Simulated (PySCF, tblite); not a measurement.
**C₄H₇GeNS: geometry, infrared bands and NMR shifts**

Wanted: the infrared bands and NMR shifts of C₄H₇GeNS (`[GeH3][CH2]c1ccns1`), by calculation.

The runs use tblite 0.8.0 and PySCF 2.14.0, with density-fitted response routines of our own; the level of theory stands in each step. All values are computed, except where a source is named. Atoms count from 0, in the outputs and in this text.

## 1. Starting geometry

14 atoms, charge 0, multiplicity 1; geometry from: force field or distance geometry start.

Bonds of the start (Å): Ge0–C1 1.94, C1–C2 1.50, C2–C3 1.34, C3–C4 1.34, C4–N5 1.31, N5–S6 1.76, S6–C2 1.83, Ge0–H7 1.57, Ge0–H8 1.56, Ge0–H9 1.55, C1–H10 1.09, C1–H11 1.13, C3–H12 1.13, C4–H13 1.13.

## 2. Optimising the geometry with GFN2-xTB

What the job is given:

```
{"job": {"kind": "relax", "xc": "GFN2-xTB", "basis": "xTB"}, "charge": 0, "multiplicity": 1}
Ge    -2.173000     0.092600     0.452700
C     -0.940000    -0.278500    -1.001300
C      0.406800     0.181600    -0.521000
C      1.326700    -0.526700     0.147600
C      2.473600     0.078800     0.493600
N      2.673500     1.327800     0.156100
S      1.216800     1.812700    -0.694600
H     -1.486100    -0.477900     1.743600
H     -2.248700     1.632500     0.680100
H     -3.557400    -0.537600     0.178100
H     -1.227300     0.164900    -1.955300
H     -0.867200    -1.389400    -1.185200
H      1.120300    -1.598000     0.432500
H      3.281300    -0.483300     1.051000
```

Command:

```bash
$ OMP_NUM_THREADS=1 python probes_run.py task.json out
```

One launch serves the whole session: the jobs run in the order shown.

Output:

```text
step      E/eV     max force
  0    -548.93632    4.686
  1    -549.30422    1.931
  2    -549.43139    1.085
  3    -549.51861    0.876
  4    -549.55145    0.656
  5    -549.60838    0.358
  6    -549.62135    0.291
  7    -549.63511    0.282
  8    -549.64260    0.308
  9    -549.65128    0.277
 10    -549.65726    0.255
 11    -549.66223    0.254
 12    -549.66655    0.234
 13    -549.67143    0.194
 14    -549.67601    0.192
 15    -549.67927    0.137
 16    -549.68145    0.159
 17    -549.68351    0.146
 18    -549.68540    0.123
 19    -549.68662    0.091
 20    -549.68729    0.050
 21    -549.68773    0.046
 22    -549.68804    0.042
 23    -549.68824    0.028
 24    -549.68839    0.031
 25    -549.68858    0.042
 26    -549.68882    0.049
 27    -549.68907    0.045
 28    -549.68931    0.036
 29    -549.68957    0.051
 30    -549.68989    0.049
 31    -549.69025    0.051
 32    -549.69055    0.044
 33    -549.69079    0.046
 34    -549.69103    0.045
 35    -549.69129    0.044
 36    -549.69157    0.046
 37    -549.69187    0.047
 38    -549.69220    0.050
 39    -549.69258    0.054
 40    -549.69296    0.055
 41    -549.69332    0.057
 42    -549.69365    0.061
 43    -549.69402    0.054
 44    -549.69446    0.052
 45    -549.69494    0.057
 46    -549.69543    0.046
 47    -549.69590    0.061
 48    -549.69629    0.051
 49    -549.69658    0.037
 50    -549.69679    0.029
 51    -549.69697    0.043
 52    -549.69716    0.047
 53    -549.69733    0.033
 54    -549.69744    0.020
 55    -549.69749    0.017
 56    -549.69752    0.015
 57    -549.69755    0.017
 58    -549.69760    0.021
 59    -549.69768    0.026
 60    -549.69779    0.030
 61    -549.69790    0.028
 62    -549.69799    0.030
 63    -549.69808    0.025
 64    -549.69817    0.036
 65    -549.69829    0.035
 66    -549.69842    0.029
 67    -549.69854    0.028
 68    -549.69864    0.028
 69    -549.69873    0.028
 70    -549.69883    0.027
 71    -549.69897    0.027
 72    -549.69912    0.031
 73    -549.69929    0.031
 74    -549.69944    0.032
 75    -549.69954    0.023
 76    -549.69959    0.017
 77    -549.69962    0.017
 78    -549.69966    0.016
 79    -549.69969    0.014
 80    -549.69973    0.013
 81    -549.69975    0.011
 82    -549.69977    0.012
 83    -549.69980    0.014
 84    -549.69982    0.014
 85    -549.69983    0.008
```

The steps of the relaxation: (not every step is listed)

```csv
step,energy from step 0 (eV),largest force (eV/Å)
0,0.0000,4.6860
1,-0.3679,1.9307
2,-0.4951,1.0845
3,-0.5823,0.8761
4,-0.6151,0.6561
5,-0.6721,0.3583
6,-0.6850,0.2906
7,-0.6988,0.2816
8,-0.7063,0.3076
15,-0.7429,0.1371
22,-0.7517,0.0417
29,-0.7532,0.0510
36,-0.7552,0.0458
43,-0.7577,0.0538
50,-0.7605,0.0289
57,-0.7612,0.0175
64,-0.7618,0.0362
71,-0.7627,0.0269
78,-0.7633,0.0158
80,-0.7634,0.0128
81,-0.7634,0.0114
82,-0.7634,0.0121
83,-0.7635,0.0142
84,-0.7635,0.0136
85,-0.7635,0.0077
```

Distances of close pairs at the start and the end, largest changes first:

```csv
bond,before (Å),after (Å),change (Å)
N5–S6,1.755,1.632,-0.123
C2–S6,1.829,1.728,-0.102
Ge0–H7,1.570,1.493,-0.076
Ge0–H8,1.558,1.492,-0.066
C3–C4,1.342,1.407,+0.065
C4–H13,1.131,1.077,-0.054
C3–H12,1.128,1.075,-0.053
Ge0–H9,1.546,1.496,-0.050
```

The next job starts from the end point, and lists it.

## 3. Harmonic vibrations with GFN2-xTB

What the job is given:

```
{"job": {"kind": "ir", "xc": "GFN2-xTB", "basis": "xTB"}, "charge": 0, "multiplicity": 1}
Ge    -2.213523     0.162514     0.463263
C     -0.876867    -0.338343    -0.919525
C      0.473437     0.055958    -0.473419
C      1.446525    -0.693156     0.131913
C      2.559227     0.109653     0.444881
N      2.468715     1.371690     0.124642
S      1.031760     1.687543    -0.581885
H     -1.918543    -0.545857     1.744241
H     -2.163022     1.632802     0.713983
H     -3.593612    -0.208433     0.020653
H     -1.133867     0.163112    -1.854079
H     -0.914229    -1.415820    -1.089509
H      1.372568    -1.746976     0.330713
H      3.460752    -0.235159     0.921962
```

Output:

```text
mode    cm-1     km/mol
  1      29.0      1.03
  2      76.0      0.49
  3     109.6      0.27
  4     235.0      0.30
  5     285.1      0.61
  6     447.9     26.95
  7     453.0     28.85
  8     473.8     22.57
  9     557.1      1.32
 10     586.0     13.61
 11     632.4     48.56
 12     695.1     32.75
 13     761.1    379.06
 14     770.1     25.67
 15     782.5    106.42
 16     804.4     23.44
 17     837.7     86.19
 18     849.8     25.95
 19     852.4     22.73
 20     856.5    106.40
 21    1053.5     11.71
 22    1065.5      9.10
 23    1166.7     27.10
 24    1176.1     36.63
 25    1186.8      1.47
 26    1321.0      2.80
 27    1424.3     20.77
 28    1446.8     77.15
 29    1545.0     10.30
 30    1993.6    130.21
 31    2081.9    453.22
 32    2096.1    381.85
 33    2956.4     21.32
 34    2963.6     13.59
 35    3113.6     19.62
 36    3132.1     23.74
```

The strongest bands and the atoms that carry them (share of the mass-weighted mode):

```csv
cm⁻¹,km/mol,atoms
761,379.1,"H7 31 %, H8 28 %, H9 28 %"
782,106.4,"C1 23 %, H11 19 %, H10 19 %, H9 11 %"
838,86.2,"N5 56 %, C4 13 %, C3 10 %"
856,106.4,"H8 43 %, H7 40 %, H9 12 %"
1447,77.2,"C4 37 %, N5 20 %, C2 15 %"
1994,130.2,"H9 50 %, H7 26 %, H8 24 %"
2082,453.2,"H9 48 %, H7 35 %, H8 15 %"
2096,381.9,"H8 60 %, H7 37 %"
```

## 4. NMR shieldings: PBE0/pcSseg-1

Same as in step 3 but for these lines:

```diff
@@ -1,2 +1,2 @@
-{"job": {"kind": "ir", "xc": "GFN2-xTB", "basis": "xTB"}, "charge": 0, "multiplicity": 1}
+{"job": {"kind": "nmr", "xc": "PBE0", "basis": "pcSseg-1"}, "charge": 0, "multiplicity": 1}
 Ge    -2.213523     0.162514     0.463263
```

Method: GIAO PBE0/pcSseg-1 NMR shielding, non-relativistic, gas phase.

Output:

```text
coarse grid: 56880 points
cycle   1  E = -2685.5775763781  dE =  4.964e-01  |g| = 8.912e-01  |ddm| = 3.840e+00
cycle   2  E = -2685.5392886292  dE =  3.829e-02  |g| = 9.368e-01  |ddm| = 1.109e+00
cycle   3  E = -2685.6352495318  dE = -9.596e-02  |g| = 1.892e-01  |ddm| = 7.792e-01
cycle   4  E = -2685.6418262843  dE = -6.577e-03  |g| = 9.433e-02  |ddm| = 2.525e-01
cycle   5  E = -2685.6437093993  dE = -1.883e-03  |g| = 1.784e-02  |ddm| = 1.054e-01
cycle   6  E = -2685.6437936526  dE = -8.425e-05  |g| = 6.217e-03  |ddm| = 2.935e-02
cycle   7  E = -2685.6438025407  dE = -8.888e-06  |g| = 1.679e-03  |ddm| = 6.944e-03
final grid: 118216 points
cycle   8  E = -2685.6438079651  dE =  1.123e-06  |g| = 2.744e-03  |ddm| = 4.062e-03
cycle   9  E = -2685.6438041129  dE =  3.852e-06  |g| = 4.764e-03  |ddm| = 6.472e-03
cycle  10  E = -2685.6438098079  dE = -5.695e-06  |g| = 2.823e-04  |ddm| = 4.303e-03
cycle  11  E = -2685.6438098295  dE = -2.161e-08  |g| = 4.134e-05  |ddm| = 3.659e-04
cycle  12  E = -2685.6438098299  dE = -3.711e-10  |g| = 9.803e-06  |ddm| = 4.702e-05
converged SCF energy = -2685.6438098299

GIAO shielding tensors (ppm)
atom      isotropic    diamagn.    paramagn.     s11        s22        s33       span
  0 Ge    1524.115    2755.305   -1231.190   1416.857   1479.846   1675.641    258.784
  1 C      172.644     247.498     -74.853    152.534    172.533    192.866     40.332
  2 C        7.278     263.546    -256.268    -77.361    -28.011    127.206    204.567
  3 C       62.900     251.535    -188.635    -13.243     62.318    139.625    152.868
  4 C       26.122     253.619    -227.497    -54.451     18.224    114.593    169.045
  5 N      -73.536     333.008    -406.544   -323.256   -111.596    214.245    537.501
  6 S      112.085    1058.444    -946.359    -75.363    190.862    220.757    296.120
  7 H       28.186      29.278      -1.092     21.420     24.108     39.030     17.610
  8 H       28.103      29.085      -0.981     20.912     24.646     38.751     17.839
  9 H       27.752      28.556      -0.805     21.166     21.847     40.242     19.077
 10 H       28.791      29.713      -0.922     23.844     27.711     34.818     10.974
 11 H       28.792      30.506      -1.714     23.431     27.561     35.382     11.951
 12 H       24.743      33.056      -8.313     22.301     23.218     28.710      6.409
 13 H       23.431      28.776      -5.345     20.216     24.494     25.583      5.366
```

Run time: 73 s. Hardware: 1 thread of Intel Xeon at 2.50GHz, shared host; peak memory 0.8 GiB.

The references, computed at this level on geometries of the same kind, shield at (ppm): 1H TMS 31.72, 13C TMS 186.9, 15N NH3 267.7, 33S CS2 504, 73Ge GeMe4 1331. Their shielding less the atom's gives the shift. The references are single molecules in the gas phase, so shifts against H2O, NH3, PH3, H3PO4 or CFCl3 are not on the usual liquid scales and can be off by tens of ppm. Atoms listed in one row are averaged.

```csv
atoms,environment,σ (ppm),δ (ppm)
C2,substituted aromatic carbon next to the ring sulfur,7.3,179.6
C4,aromatic CH next to a ring nitrogen,26.1,160.8
C3,aromatic CH,62.9,124.0
C1,"sp3 CH2 bonded to Ge, on an aromatic ring",172.6,14.3
H13,hydrogen on an aromatic CH next to a ring nitrogen,23.43,8.29
H12,hydrogen on an aromatic CH,24.74,6.97
"H7, H8, H9",hydrogen on a germanium bonded to C,28.01,3.70
"H10, H11","hydrogen on an sp3 CH2 bonded to Ge, on an aromatic ring",28.79,2.93
Ge0,"germanium bonded to C, 3 H",1524,-193
N5,pyridine-type nitrogen of an azole,-73.5,341.3
S6,aromatic ring sulfur,112,392
```

The run also stored atomic charges by several schemes (e):

```csv
atoms,Mulliken,IAO,Hirshfeld,ESP fit
Ge0,0.25,0.50,0.31,0.45
C1,-0.34,-0.50,-0.15,-0.45
C2,-0.42,-0.14,-0.02,0.10
C3,-0.08,-0.24,-0.09,-0.36
C4,0.16,-0.04,0.00,0.20
N5,-0.48,-0.46,-0.21,-0.44
S6,0.43,0.48,0.16,0.17
```

Mayer bond orders: Ge0–C1 0.90, C1–C2 1.02, C2–C3 1.52, C3–C4 1.25, C4–N5 1.60, N5–S6 1.16, S6–C2 1.19.

Ring of atoms C2, C3, C4, N5, S6: NICS(0) -11.8, NICS(1) -11.1, NICS(1)zz -27.1 ppm (means of both faces).

## 5. What came out

| quantity | value |
| --- | --- |
| strongest single infrared mode (GFN2-xTB) | 2082 cm⁻¹, 453 km/mol |
| zero-point energy (GFN2-xTB) | 58.4 kcal/mol |
| 13C shifts against TMS (PBE0/pcSseg-1) | 179.6, 160.8, 124.0, 14.3 ppm |
| 1H shifts against TMS (PBE0/pcSseg-1, means over atoms taken as alike) | 8.29, 6.97, 3.70, 2.93 ppm |
| 73Ge shifts against GeMe4 (PBE0/pcSseg-1) | -193 ppm |
| 15N shifts against NH3 (PBE0/pcSseg-1) | 341.3 ppm |
| 33S shifts against CS2 (PBE0/pcSseg-1) | 392 ppm |

In words: Over 85 steps the energy fell by 0.764 eV; of the close pairs, N5–S6 changed most, 1.755 to 1.632 Å. All 36 modes are real, so the xTB geometry is a minimum. The strongest single mode, at 2082 cm⁻¹, moves mainly H9 and H7. Unscaled tight-binding wavenumbers are off by several per cent, some by more. Its intensities can rank the bands wrongly. At PBE0/pcSseg-1: The largest span, 538 ppm, is at N5, where the paramagnetic term is -407 ppm. NICS(1)zz of -27 ppm above the planar ring from C2 marks a diatropic (aromatic) ring current. Spin-orbit coupling is left out, which matters for shieldings and couplings at and beside the heavy atoms.
